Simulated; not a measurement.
# Ge2Mo: the cost of one run

Program: an electronic-structure code. Level of theory: DFT PBE, scalar-relativistic, plane waves, PAW. These are calculated values, not measurements.

## Step 1: The starting structure

Symmetry: P6_3/mmc, No. 194, hexagonal system. Conventional cell: a = 3.010 Å, b = 3.010 Å, c = 11.867 Å, α = 90.00°, β = 90.00°, γ = 120.00°. Ge (site symmetry 3m) is surrounded by 3 Mo at 2.32 Å. Mo (site symmetry -6m2) is surrounded by 6 Ge at 2.32 Å.

As a file:

```cif
data_structure
_symmetry_space_group_name_H-M 'P 1'
_symmetry_Int_Tables_number 1
_cell_length_a 3.0102
_cell_length_b 3.0102
_cell_length_c 11.8670
_cell_angle_alpha 90.000
_cell_angle_beta 90.000
_cell_angle_gamma 120.000
_cell_volume 93.12
loop_
_atom_site_label
_atom_site_type_symbol
_atom_site_fract_x
_atom_site_fract_y
_atom_site_fract_z
_atom_site_occupancy
Ge1 Ge 0.33333 0.66667 0.62100 1
Ge2 Ge 0.66667 0.33333 0.12100 1
Ge3 Ge 0.33333 0.66667 0.87900 1
Ge4 Ge 0.66667 0.33333 0.37900 1
Mo1 Mo 0.33333 0.66667 0.25000 1
Mo2 Mo 0.66667 0.33333 0.75000 1
```

Recipe of the guess: species swapped into a database cell of WSe2 (P6_3/mmc, No. 194), with Mo on the W sites and Ge on the Se sites. Its size is a rough estimate.

## Step 2: The guess as it stands, on a coarse mesh

The input, input.yaml:

```yaml
crystal:
  lattice:
    - [3.01021195, 0.0, 0.0]
    - [-1.50510597, 2.60692002, 0.0]
    - [0.0, 0.0, 11.86700604]
  atoms:
    - { symbol: Ge, position: [0.33333333, 0.66666667, 0.62099999] }
    - { symbol: Ge, position: [0.66666667, 0.33333333, 0.12099999] }
    - { symbol: Ge, position: [0.33333333, 0.66666667, 0.87900001] }
    - { symbol: Ge, position: [0.66666667, 0.33333333, 0.37900001] }
    - { symbol: Mo, position: [0.33333333, 0.66666667, 0.25] }
    - { symbol: Mo, position: [0.66666667, 0.33333333, 0.75] }
basis:
  ecutwfc: 420
kpoints:
  mp_grid: { grid: [6, 6, 2] }
hamiltonian:
  xc: pbe
scf:
  occupations: { method: gaussian, width: 0.1 }
  lower_state_search: "off"
output:
  forces: true
  stress: true
  eigenvalues: true
```

On the command line:

```bash
> dft run input.yaml --threads 1 --pin off --max-ram 2048MiB --backend cpu --events-out ev --progress --plain --runs-dir out
```

What time and memory should one allow on 1 thread of Arm Neoverse N1, shared host?

About 8 s, with a peak of 0.37 GiB.
